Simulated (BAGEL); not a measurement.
**ZnNH3S (SMILES [NH2][Zn][SH]) at B3LYP/cc-pVDZ (density fitting with qzvpp-jkfit)**

Aim: the energy change on altering one bond length of ZnNH3S at B3LYP/cc-pVDZ (density fitting with qzvpp-jkfit), from 2 runs. 

Program for the calculation: BAGEL 1.2.2.

29 further runs of the same task are left out: 3 that didn't finish, 26 set aside as unsound or not needed.

### Step 1. The structure to begin with

The species is ZnNH3S (6 atoms), meant as a singlet with charge 0. As SMILES, `[NH2][Zn][SH]`. Geometry: a GFN2-xTB relaxation, a rough one for these elements and not checked as a minimum.

Bond lengths: N1–Zn2 1.845 Å, Zn2–S3 2.239 Å, N1–H4 1.012 Å, N1–H5 1.011 Å, S3–H6 1.322 Å. Angles: N1–Zn2–S3 148.2°, Zn2–N1–H4 116.7°, Zn2–N1–H5 117.3°, Zn2–S3–H6 98.4°, H4–N1–H5 105.8°.

### Step 2. The energy at B3LYP/cc-pVDZ (density fitting with qzvpp-jkfit)

File dft.json:

```json
{ "bagel": [

{
  "title": "molecule",
  "basis": "cc-pvdz.json",
  "df_basis": "qzvpp-jkfit",
  "angstrom": true,
  "geometry": [
    { "atom": "N", "xyz": [      -1.138810,       0.325920,      -0.997290 ] },
    { "atom": "Zn", "xyz": [       0.259680,      -0.130980,       0.115810 ] },
    { "atom": "S", "xyz": [       1.256750,       0.092440,       2.108470 ] },
    { "atom": "H", "xyz": [      -0.909120,       0.877560,      -1.813930 ] },
    { "atom": "H", "xyz": [      -1.732020,      -0.423270,      -1.328790 ] },
    { "atom": "H", "xyz": [       2.263520,      -0.741670,       1.915740 ] }
  ]
},

{ "title": "ks", "xc_func": "b3lyp" },

{ "title": "print", "file": "orbitals.molden", "orbitals": true }

]}
```

The basis set cc-pVDZ is read from a file made from the Basis Set Exchange's data (not shown).

Command:

```console
$ BAGEL_NUM_THREADS=1 BAGEL dft.json > dft.out
```

Output:

```text
* using 1 threads per process

  ===============================================================
  ===============================================================

  *** Geometry ***

  { "atom" : "N", "xyz" : [     -2.152039,      0.615900,     -1.884605 ] },
  { "atom" : "Zn", "xyz" : [      0.490724,     -0.247516,      0.218849 ] },
  { "atom" : "S", "xyz" : [      2.374913,      0.174686,      3.984431 ] },
  { "atom" : "H", "xyz" : [     -1.717988,      1.658348,     -3.427831 ] },
  { "atom" : "H", "xyz" : [     -3.273043,     -0.799864,     -2.511049 ] },
  { "atom" : "H", "xyz" : [      4.277433,     -1.401553,      3.620224 ] },

  Number of auxiliary basis functions:      523

  Since a DF basis is specified, we compute 2- and 3-index integrals:
    o Being stored without compression. Storage requirement is 0.034 GB

  Number of basis functions:       90
  Number of electrons      :       56

    * METHOD: MOLECULE                             0.37

  *** Kohn-Sham DFT ***

    * Removing 9202 points whose weight is below 1.00e-10
    * Grid points: 80234

  === Nuclear Repulsion ===
   226.1016922499

       - DIIS with orbital gradients will be used.

  === KS iteration (b3lyp / cc-pvdz.json) ===
      0      -2010.21632575          0.15910860           0.40
      1      -2013.85150785          0.21265406           0.38
      2      -1807.16380468          0.16763372           0.38
      3      -1984.73837399          0.17925641           0.39
      4      -2217.23536782          0.09256370           0.39
      5      -2203.42815565          0.12981714           0.39
      6      -2232.93366421          0.06023525           0.38
      7      -2190.19089272          0.20095395           0.38
      8      -2229.83357394          0.10465181           0.38
      9      -2234.24748285          0.00816488           0.38
     10      -2234.25637654          0.00804921           0.38
     11      -2234.28794214          0.00203585           0.38
     12      -2234.29128755          0.00084235           0.38
     13      -2234.29165970          0.00018424           0.39
     14      -2234.29166829          0.00011752           0.38
     15      -2234.29167512          0.00001856           0.38
     16      -2234.29167531          0.00000393           0.38
     17      -2234.29167532          0.00000194           0.38
     18      -2234.29167532          0.00000083           0.38
     19      -2234.29167532          0.00000048           0.38
     20      -2234.29167532          0.00000013           0.38
     21      -2234.29167532          0.00000004           0.38
     22      -2234.29167532          0.00000001           0.38
    * SCF iteration converged.

    * Permanent dipole moment:
           (   -0.159342,     0.572173,     1.042049) a.u.

    * METHOD: KS                                   9.19

    * METHOD: PRINT                                0.01

  ===============================================================
```

It took 9.9 s on 1 thread of Arm Neoverse V2, shared host; peak memory 0.38 GiB.

### Step 3. The distorted shape at the same level

File input.json:

```json
{ "bagel": [

{
  "title": "molecule",
  "basis": "cc-pvdz.json",
  "df_basis": "qzvpp-jkfit",
  "angstrom": "true",
  "geometry": [
    { "atom": "N", "xyz": [      -2.816997,       0.874200,      -2.333009 ] },
    { "atom": "Zn", "xyz": [       0.259680,      -0.130980,       0.115810 ] },
    { "atom": "S", "xyz": [       1.256750,       0.092440,       2.108470 ] },
    { "atom": "H", "xyz": [      -2.587307,       1.425840,      -3.149649 ] },
    { "atom": "H", "xyz": [      -3.410207,       0.125010,      -2.664509 ] },
    { "atom": "H", "xyz": [       2.263520,      -0.741670,       1.915740 ] }
  ]
},

{ "title": "ks", "xc_func": "b3lyp" },

{ "title": "print", "file": "orbitals.molden", "orbitals": "true" }

]}
```

The basis set cc-pVDZ is read from a file made from the Basis Set Exchange's data (not shown).

Command:

```console
$ BAGEL_NUM_THREADS=1 BAGEL input.json > input.out
```

Output:

```text
* using 1 threads per process

  ===============================================================
  ===============================================================

  *** Geometry ***

  { "atom" : "N", "xyz" : [     -5.323353,      1.651999,     -4.408748 ] },
  { "atom" : "Zn", "xyz" : [      0.490724,     -0.247516,      0.218849 ] },
  { "atom" : "S", "xyz" : [      2.374913,      0.174686,      3.984431 ] },
  { "atom" : "H", "xyz" : [     -4.889302,      2.694447,     -5.951974 ] },
  { "atom" : "H", "xyz" : [     -6.444357,      0.236235,     -5.035192 ] },
  { "atom" : "H", "xyz" : [      4.277433,     -1.401553,      3.620224 ] },

  Number of auxiliary basis functions:      523

  Since a DF basis is specified, we compute 2- and 3-index integrals:
    o Being stored without compression. Storage requirement is 0.034 GB

  Number of basis functions:       90
  Number of electrons      :       56

    * METHOD: MOLECULE                             0.34

  *** Kohn-Sham DFT ***

    * Removing 7709 points whose weight is below 1.00e-10
    * Grid points: 81727

  === Nuclear Repulsion ===
   180.4857281297

       - DIIS with orbital gradients will be used.

  === KS iteration (b3lyp / cc-pvdz.json) ===
      0      -2000.96469725          0.16137762           0.39
      1      -1940.89787723          0.18819488           0.38
      2      -1718.30655221          0.14282905           0.38
      3      -1944.63333618          0.10071534           0.38
      4      -2176.01375491          0.17495306           0.38
      5      -2188.75728861          0.15467417           0.38
      6      -2197.24418156          0.14539702           0.38
      7      -2198.51976223          0.14032548           0.38
      8      -1953.68230933          0.22548419           0.38
      9      -1991.96499819          0.27416578           0.38
     10      -2120.63938952          0.18172560           0.38
     11      -2227.95725733          0.06536586           0.38
     12      -2233.31902676          0.04152034           0.38
     13      -2233.51532033          0.04664063           0.38
     14      -2233.83653732          0.01589504           0.39
     15      -2233.90844632          0.01372447           0.38
     16      -2234.09430857          0.00704072           0.38
     17      -2234.08048151          0.00847532           0.39
     18      -2234.13094640          0.00181550           0.38
     19      -2234.12854273          0.00298584           0.38
     20      -2234.13282965          0.00006339           0.38
     21      -2234.13279789          0.00021801           0.38
     22      -2234.13283349          0.00002795           0.38
     23      -2234.13283366          0.00001527           0.39
     24      -2234.13283381          0.00000325           0.38
     25      -2234.13283382          0.00000087           0.38
     26      -2234.13283382          0.00000058           0.38
     27      -2234.13283382          0.00000028           0.39
     28      -2234.13283382          0.00000037           0.39
     29      -2234.13283382          0.00000006           0.39
     30      -2234.13283382          0.00000002           0.39
     31      -2234.13283382          0.00000002           0.39
     32      -2234.13283382          0.00000001           0.39
    * SCF iteration converged.

    * Permanent dipole moment:
           (   -0.531666,     0.577930,     0.507290) a.u.

    * METHOD: KS                                  13.03

    * METHOD: PRINT                                0.01

  ===============================================================
```

Wall time 14 s (1 thread of Arm Neoverse V2, shared host); peak memory 0.39 GiB.

### Step 4. What came out

At B3LYP/cc-pVDZ (density fitting with qzvpp-jkfit):

| quantity | value |
| --- | --- |
| first shape: total energy | -2234.29168 Eh |
| first shape: dipole moment | 3.05 D |
| first shape: HOMO energy | -6.71 eV |
| first shape: LUMO energy | -1.68 eV |
| first shape: HOMO–LUMO gap | 5.03 eV |
| distorted shape: total energy | -2234.13283 Eh |
| distorted shape: dipole moment | 2.38 D |
| distorted shape: HOMO energy | -5.42 eV |
| distorted shape: LUMO energy | -4.30 eV |
| distorted shape: HOMO–LUMO gap | 1.12 eV |
| energy change with the N1–Zn2 bond stretched from 1.845 to 4.059 Å | 4.322 eV |

**Reading.** One bond (distorted shape) is far stretched, which a spin-restricted single reference describes badly; a broken-symmetry solution may lie lower. With the N1–Zn2 bond stretched from 1.845 to 4.059 Å the energy rises by 4.32 eV (100 kcal/mol). The first shape isn't relaxed at this level, so the change isn't measured from a minimum. A restricted reference can't describe the breaking bond well at this length.
